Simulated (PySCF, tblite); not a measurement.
**C₅H₁₃GeNSe: geometry, infrared bands and NMR shifts**

What infrared bands and NMR shifts should C₅H₁₃GeNSe (`C=C[Se]CC[N](C)[GeH3]`) show?

The runs use tblite 0.8.0 and PySCF 2.14.0, with density-fitted response routines of our own; the level of theory stands in each step. All values are computed, except where a source is named. Atoms count from 0, in the outputs and in this text.

**1. The starting structure**

21 atoms, charge 0, multiplicity 1; geometry from: force field or distance geometry start.

Bonds of the start (Å): C0–C1 1.34, C1–Se2 1.91, Se2–C3 1.94, C3–C4 1.50, C4–N5 1.43, N5–C6 1.40, N5–Ge7 1.83, C0–H8 1.08, C0–H9 1.10, C1–H10 1.09, C3–H11 1.14, C3–H12 1.09, C4–H13 1.12, C4–H14 1.13, C6–H15 1.09, C6–H16 1.12, C6–H17 1.14, Ge7–H18 1.55, Ge7–H19 1.55, Ge7–H20 1.57.

**2. Geometry optimisation with GFN2-xTB**

What the job is given:

```
{"job": {"kind": "relax", "xc": "GFN2-xTB", "basis": "xTB"}, "charge": 0, "multiplicity": 1}
C      3.665900     0.036500     0.675200
C      3.700100    -0.089800    -0.658100
Se     2.075300     0.109200    -1.633500
C      0.609900    -0.627800    -0.600700
C     -0.463800     0.411900    -0.532800
N     -1.563300    -0.089300     0.226200
C     -2.302500    -1.122700    -0.369100
Ge    -2.458100     1.222100     1.141200
H      4.533400    -0.064000     1.310700
H      2.697400     0.256700     1.146100
H      4.631400    -0.315400    -1.172400
H      1.040900    -0.769600     0.442700
H      0.289300    -1.613200    -0.929300
H     -0.758300     0.765700    -1.556500
H     -0.118300     1.356500    -0.024800
H     -1.667500    -1.810900    -0.930100
H     -3.065400    -0.757600    -1.101800
H     -2.832400    -1.794800     0.377000
H     -3.175200     2.124100     0.106500
H     -3.435900     0.662700     2.208100
H     -1.411800     2.126900     1.874600
```

The run is started by

```console
> OMP_NUM_THREADS=1 python probes_run.py task.json out
```

This one command runs all jobs of the session in turn.

The log of the run:

```text
step      E/eV     max force
  0    -687.90096    2.400
  1    -688.14434    1.116
  2    -688.22285    0.745
  3    -688.28562    0.606
  4    -688.33131    0.470
  5    -688.35225    0.425
  6    -688.37806    0.332
  7    -688.39402    0.253
  8    -688.40522    0.219
  9    -688.41166    0.199
 10    -688.41770    0.163
 11    -688.42465    0.185
 12    -688.43221    0.209
 13    -688.43859    0.187
 14    -688.44360    0.151
 15    -688.44754    0.113
 16    -688.45074    0.116
 17    -688.45378    0.132
 18    -688.45713    0.140
 19    -688.46097    0.139
 20    -688.46523    0.134
 21    -688.46970    0.170
 22    -688.47449    0.193
 23    -688.47980    0.168
 24    -688.48519    0.156
 25    -688.48961    0.128
 26    -688.49271    0.130
 27    -688.49520    0.111
 28    -688.49773    0.095
 29    -688.50008    0.108
 30    -688.50181    0.084
 31    -688.50312    0.093
 32    -688.50461    0.090
 33    -688.50681    0.134
 34    -688.50975    0.165
 35    -688.51296    0.132
 36    -688.51586    0.131
 37    -688.51852    0.125
 38    -688.52153    0.119
 39    -688.52468    0.136
 40    -688.52650    0.171
 41    -688.52946    0.116
 42    -688.53167    0.093
 43    -688.53431    0.113
 44    -688.53670    0.132
 45    -688.53968    0.133
 46    -688.54229    0.117
 47    -688.54441    0.115
 48    -688.54597    0.091
 49    -688.54707    0.116
 50    -688.54802    0.148
 51    -688.54904    0.101
 52    -688.55071    0.060
 53    -688.55144    0.075
 54    -688.55244    0.095
 55    -688.55315    0.082
 56    -688.55394    0.060
 57    -688.55453    0.047
 58    -688.55492    0.042
 59    -688.55517    0.043
 60    -688.55543    0.038
 61    -688.55578    0.042
 62    -688.55619    0.038
 63    -688.55650    0.036
 64    -688.55672    0.038
 65    -688.55696    0.040
 66    -688.55732    0.036
 67    -688.55788    0.043
 68    -688.55860    0.048
 69    -688.55911    0.048
 70    -688.55961    0.046
 71    -688.56040    0.062
 72    -688.56167    0.092
 73    -688.56332    0.097
 74    -688.56509    0.093
 75    -688.56716    0.102
 76    -688.56975    0.118
 77    -688.57317    0.144
 78    -688.57708    0.149
 79    -688.58022    0.155
 80    -688.57906    0.198
 81    -688.58501    0.127
 82    -688.58714    0.098
 83    -688.59140    0.109
 84    -688.59339    0.091
 85    -688.59514    0.129
 86    -688.59657    0.136
 87    -688.59838    0.106
 88    -688.59979    0.093
 89    -688.60122    0.104
 90    -688.60282    0.109
 91    -688.60499    0.120
 92    -688.60770    0.116
 93    -688.61035    0.129
 94    -688.61233    0.100
 95    -688.61351    0.091
 96    -688.61466    0.118
 97    -688.61572    0.100
 98    -688.61710    0.063
 99    -688.61795    0.071
100    -688.61987    0.074
101    -688.62167    0.083
102    -688.62360    0.082
103    -688.62513    0.083
104    -688.62639    0.079
105    -688.62735    0.070
106    -688.62809    0.059
107    -688.62878    0.057
108    -688.62960    0.065
109    -688.63022    0.070
110    -688.63084    0.055
111    -688.63127    0.055
112    -688.63160    0.053
113    -688.63191    0.045
114    -688.63224    0.053
115    -688.63259    0.049
116    -688.63294    0.038
117    -688.63333    0.040
118    -688.63380    0.051
119    -688.63430    0.052
120    -688.63474    0.039
121    -688.63515    0.054
122    -688.63562    0.060
123    -688.63617    0.054
124    -688.63670    0.051
125    -688.63711    0.047
126    -688.63751    0.048
127    -688.63808    0.077
128    -688.63898    0.097
129    -688.64015    0.082
130    -688.64126    0.069
131    -688.64214    0.074
132    -688.64279    0.075
133    -688.64325    0.087
134    -688.64369    0.072
135    -688.64405    0.044
136    -688.64441    0.035
137    -688.64458    0.060
138    -688.64480    0.045
139    -688.64504    0.026
140    -688.64513    0.027
141    -688.64532    0.027
142    -688.64545    0.027
143    -688.64556    0.023
144    -688.64564    0.019
145    -688.64573    0.021
146    -688.64582    0.026
147    -688.64591    0.024
148    -688.64599    0.024
149    -688.64606    0.022
150    -688.64613    0.025
151    -688.64620    0.018
152    -688.64626    0.015
153    -688.64632    0.016
154    -688.64637    0.024
155    -688.64645    0.024
156    -688.64655    0.026
157    -688.64667    0.023
158    -688.64680    0.028
159    -688.64694    0.035
160    -688.64708    0.029
161    -688.64724    0.032
162    -688.64744    0.048
163    -688.64770    0.056
164    -688.64794    0.046
165    -688.64809    0.023
166    -688.64816    0.011
167    -688.64819    0.010
168    -688.64822    0.013
169    -688.64824    0.011
170    -688.64825    0.007
```

Hardware: 1 thread of Intel Xeon at 2.50GHz, shared host.

The steps of the relaxation: (not every step is listed)

```
step  energy from step 0 (eV)  largest force (eV/Å)
   0                   0.0000                2.3998
   1                  -0.2434                1.1157
   2                  -0.3219                0.7450
   3                  -0.3847                0.6062
   4                  -0.4303                0.4703
   5                  -0.4513                0.4245
   6                  -0.4771                0.3322
   7                  -0.4931                0.2530
   8                  -0.5043                0.2186
  23                  -0.5788                0.1678
  38                  -0.6206                0.1190
  53                  -0.6505                0.0746
  68                  -0.6576                0.0482
  83                  -0.6904                0.1088
  98                  -0.7161                0.0631
 113                  -0.7309                0.0455
 128                  -0.7380                0.0970
 143                  -0.7446                0.0234
 158                  -0.7458                0.0283
 165                  -0.7471                0.0226
 166                  -0.7472                0.0114
 167                  -0.7472                0.0105
 168                  -0.7473                0.0131
 169                  -0.7473                0.0112
 170                  -0.7473                0.0067
```

Distances of close pairs at the start and the end, largest changes first:

```
   bond  before (Å)  after (Å)  change (Å)
Ge7–H20       1.566      1.495      -0.071
Ge7–H19       1.552      1.495      -0.056
 C3–H11       1.138      1.092      -0.046
 C6–H17       1.135      1.090      -0.046
  N5–C6       1.403      1.448      +0.045
Ge7–H18       1.549      1.512      -0.037
 C4–H14       1.127      1.094      -0.033
  C3–C4       1.496      1.528      +0.031
```

The final coordinates are the input of the step that follows.

**3. Harmonic vibrations with GFN2-xTB**

What the job is given:

```
{"job": {"kind": "ir", "xc": "GFN2-xTB", "basis": "xTB"}, "charge": 0, "multiplicity": 1}
C      2.817718     0.516181     0.855433
C      3.249390     0.252080    -0.366294
Se     2.358400    -0.716510    -1.731513
C      0.640167    -1.115470    -0.874166
C     -0.271021     0.109756    -0.831330
N     -1.357134    -0.079488     0.102357
C     -2.403972    -0.953159    -0.385183
Ge    -1.742278     1.211918     1.323809
H      3.428714     1.074371     1.545060
H      1.857389     0.196400     1.224668
H      4.220744     0.582616    -0.710343
H      0.849594    -1.481339     0.132724
H      0.203974    -1.924918    -1.460460
H     -0.636692     0.323486    -1.845766
H      0.315016     0.973776    -0.503605
H     -2.011367    -1.955035    -0.573472
H     -2.855468    -0.582234    -1.313608
H     -3.184282    -1.028200     0.371624
H     -2.488979     2.425056     0.816953
H     -2.579098     0.532871     2.360366
H     -0.419733     1.654785     1.862276
```

The log of the run:

```text
mode    cm-1     km/mol
  1      24.9      0.61
  2      39.2      0.28
  3      84.5      0.10
  4      89.6      0.81
  5     121.3      0.12
  6     144.9      1.05
  7     170.1      1.07
  8     206.0      0.57
  9     210.8      1.18
 10     277.2      1.70
 11     304.1      4.07
 12     332.7     12.52
 13     354.7      2.65
 14     514.0     95.74
 15     529.2      1.21
 16     555.9      7.05
 17     559.3     47.63
 18     584.8    123.73
 19     658.2     20.55
 20     758.8     18.13
 21     768.9    234.50
 22     812.1    267.02
 23     847.6     82.09
 24     852.8     54.37
 25     941.1      1.89
 26     976.1     25.11
 27     983.1     33.60
 28     992.6     28.51
 29    1033.0     22.79
 30    1093.2      6.58
 31    1112.8      4.65
 32    1167.5     55.21
 33    1202.2     20.07
 34    1214.7     17.71
 35    1226.7     27.98
 36    1285.7      5.85
 37    1339.5      5.37
 38    1384.6      5.40
 39    1421.0      0.31
 40    1436.2      3.30
 41    1470.9      0.21
 42    1480.4      2.93
 43    1506.4      7.00
 44    1634.1     59.18
 45    1889.3    338.03
 46    2009.1    322.25
 47    2071.9    456.75
 48    2865.1     56.08
 49    2889.3     69.14
 50    2937.6     20.95
 51    2957.6     15.62
 52    2961.2     41.90
 53    2978.6     34.93
 54    2996.9     33.91
 55    3039.4     13.69
 56    3093.0      6.63
 57    3114.1     38.03
```

The strongest bands and the atoms that carry them (share of the mass-weighted mode):

```
cm⁻¹  km/mol                                  atoms
 514    95.7           H18 61 %, H19 15 %, H20 14 %
 585   123.7           H19 36 %, H20 35 %, H18 15 %
 769   234.5                     H20 46 %, H19 43 %
 812   267.0           H20 37 %, H19 36 %, H18 24 %
 848    82.1  H18 29 %, H8 22 %, H19 16 %, H20 15 %
1889   338.0                               H18 92 %
2009   322.2                     H19 47 %, H20 45 %
2072   456.8                     H20 50 %, H19 48 %
```

**4. Nuclear shieldings: PBE0/pcSseg-1**

The job, as its differences from that of step 3:

```diff
@@ -1,2 +1,2 @@
-{"job": {"kind": "ir", "xc": "GFN2-xTB", "basis": "xTB"}, "charge": 0, "multiplicity": 1}
+{"job": {"kind": "nmr", "xc": "PBE0", "basis": "pcSseg-1"}, "charge": 0, "multiplicity": 1}
 C      2.817718     0.516181     0.855433
```

With the program's defaults for keys left out, this is: GIAO PBE0/pcSseg-1 NMR shielding, non-relativistic, gas phase.

The log of the run:

```text
coarse grid: 77904 points
cycle   1  E = -4730.1664669254  dE = -9.211e-01  |g| = 1.128e+00  |ddm| = 4.301e+00
cycle   2  E = -4730.1165661359  dE =  4.990e-02  |g| = 1.074e+00  |ddm| = 1.127e+00
cycle   3  E = -4730.2396333604  dE = -1.231e-01  |g| = 2.473e-01  |ddm| = 9.047e-01
cycle   4  E = -4730.2516341370  dE = -1.200e-02  |g| = 9.107e-02  |ddm| = 3.171e-01
cycle   5  E = -4730.2532794912  dE = -1.645e-03  |g| = 1.449e-02  |ddm| = 8.910e-02
cycle   6  E = -4730.2533144712  dE = -3.498e-05  |g| = 5.415e-03  |ddm| = 1.464e-02
cycle   7  E = -4730.2533212299  dE = -6.759e-06  |g| = 1.487e-03  |ddm| = 5.018e-03
final grid: 162984 points
cycle   8  E = -4730.2533516571  dE =  8.065e-07  |g| = 2.402e-03  |ddm| = 4.076e-03
cycle   9  E = -4730.2533483998  dE =  3.257e-06  |g| = 4.263e-03  |ddm| = 5.317e-03
cycle  10  E = -4730.2533531153  dE = -4.715e-06  |g| = 2.207e-04  |ddm| = 3.397e-03
cycle  11  E = -4730.2533531205  dE = -5.285e-09  |g| = 4.175e-05  |ddm| = 1.591e-04
cycle  12  E = -4730.2533531209  dE = -3.065e-10  |g| = 9.277e-06  |ddm| = 4.460e-05
converged SCF energy = -4730.2533531209

GIAO shielding tensors (ppm)
atom      isotropic    diamagn.    paramagn.     s11        s22        s33       span
  0 C       70.125     257.122    -186.997    -41.025     77.880    173.522    214.547
  1 C       43.027     254.394    -211.367    -71.394     52.315    148.161    219.555
  2 Se    1510.330    2997.156   -1486.825   1184.081   1446.159   1900.751    716.670
  3 C      153.837     249.464     -95.627    128.208    158.551    174.752     46.543
  4 C      131.003     247.991    -116.987     96.000    121.266    175.744     79.744
  5 N      242.790     330.671     -87.881    207.917    227.258    293.195     85.278
  6 C      146.515     243.159     -96.645    117.537    136.121    185.886     68.348
  7 Ge    1443.816    2757.427   -1313.611   1318.684   1344.937   1667.827    349.143
  8 H       25.963      28.172      -2.209     23.016     24.761     30.111      7.095
  9 H       26.362      34.954      -8.592     22.312     26.009     30.766      8.454
 10 H       25.028      28.229      -3.202     21.881     24.128     29.074      7.193
 11 H       28.992      32.167      -3.175     24.058     29.414     33.505      9.447
 12 H       28.795      31.294      -2.499     21.275     30.109     34.999     13.724
 13 H       28.943      32.532      -3.589     23.486     30.732     32.610      9.124
 14 H       28.682      34.395      -5.713     21.835     29.274     34.937     13.103
 15 H       28.695      30.131      -1.437     23.039     27.620     35.427     12.388
 16 H       29.294      28.726       0.568     25.033     26.298     36.551     11.518
 17 H       29.043      29.371      -0.328     23.547     27.543     36.039     12.492
 18 H       26.950      29.271      -2.320     20.128     21.925     38.797     18.670
 19 H       27.436      30.140      -2.704     20.481     23.033     38.794     18.312
 20 H       27.329      30.712      -3.384     19.345     25.015     37.627     18.282
```

Run time: 3.3 min. Hardware: 1 thread of Intel Xeon at 2.50GHz, shared host; peak memory 1.2 GiB.

The references, computed at this level on geometries of the same kind, shield at (ppm): 1H TMS 31.72, 13C TMS 186.9, 15N NH3 267.7, 77Se Me2Se 1758, 73Ge GeMe4 1331. Their shielding less the atom's gives the shift. The references are single molecules in the gas phase, so shifts against H2O, NH3, PH3, H3PO4 or CFCl3 are not on the usual liquid scales and can be off by tens of ppm. Atoms listed in one row are averaged.

```
        atoms                              environment  σ (ppm)  δ (ppm)
           C1                                alkene CH     43.0    143.9
           C0                     terminal =CH2 carbon     70.1    116.8
           C4                      sp3 CH2 bonded to N    131.0     55.9
           C6                methyl carbon bonded to N    146.5     40.4
           C3                     sp3 CH2 bonded to Se    153.8     33.1
          H10                 hydrogen on an alkene CH    25.03     6.69
           H8       hydrogen on a terminal =CH2 carbon    25.96     5.75
           H9       hydrogen on a terminal =CH2 carbon    26.36     5.35
H18, H19, H20      hydrogen on a germanium bonded to N    27.24     4.48
     H13, H14       hydrogen on an sp3 CH2 bonded to N    28.81     2.90
     H11, H12      hydrogen on an sp3 CH2 bonded to Se    28.89     2.82
H15, H16, H17  hydrogen on a methyl carbon bonded to N    29.01     2.71
          Se2                   selenium bonded to 2 C     1510      248
           N5               nitrogen bonded to 2 C, Ge    242.8     24.9
          Ge7               germanium bonded to N, 3 H     1444     -113
```

The run also stored atomic charges by several schemes (e):

```
atoms  Mulliken    IAO  Hirshfeld  ESP fit
   C0     -0.18  -0.35      -0.12    -0.37
   C1     -0.27  -0.28      -0.08    -0.24
  Se2      0.00   0.19       0.06    -0.11
   C3     -0.32  -0.37      -0.09    -0.34
   C4      0.05  -0.14      -0.04    -0.02
   N5     -0.88  -0.47      -0.17    -0.29
   C6     -0.05  -0.30      -0.08    -0.21
  Ge7      0.46   0.61       0.35     0.33
```

Mayer bond orders: C0–C1 1.90, C1–Se2 1.07, Se2–C3 1.04, C3–C4 0.97, C4–N5 0.94, N5–C6 0.96, N5–Ge7 0.85.

**5. Outcome**

| quantity | value |
| --- | --- |
| strongest single infrared mode (GFN2-xTB) | 2072 cm⁻¹, 457 km/mol |
| zero-point energy (GFN2-xTB) | 100.8 kcal/mol |
| 13C shifts against TMS (PBE0/pcSseg-1) | 143.9, 116.8, 55.9, 40.4, 33.1 ppm |
| 1H shifts against TMS (PBE0/pcSseg-1, means over atoms taken as alike) | 6.69, 5.75, 5.35, 4.48, 2.90, 2.82, 2.71 ppm |
| 77Se shifts against Me2Se (PBE0/pcSseg-1) | 248 ppm |
| 15N shifts against NH3 (PBE0/pcSseg-1) | 24.9 ppm |
| 73Ge shifts against GeMe4 (PBE0/pcSseg-1) | -113 ppm |

**Reading.** The optimisation took 170 steps and gained 0.747 eV; among the close pairs (by a distance rule), Ge7–H20 changed most, from 1.566 to 1.495 Å. No mode is imaginary among the 57: a minimum at this level. The strongest single mode, at 2072 cm⁻¹, moves mainly H20 and H19. Unscaled tight-binding wavenumbers are off by several per cent, some by more. Its intensities can rank the bands wrongly. The most deshielded carbon is C1 (alkene CH), at 143.9 ppm: an sp2 carbon of a C=C bond. H10 (hydrogen on an alkene CH) lies farthest downfield among hydrogen, at 6.69 ppm; olefinic region. At PBE0/pcSseg-1: The widest tensor belongs to Se2: span 717 ppm, with a paramagnetic part of -1487 ppm. Spin-orbit coupling is left out, which matters for shieldings and couplings at and beside the heavy atoms.
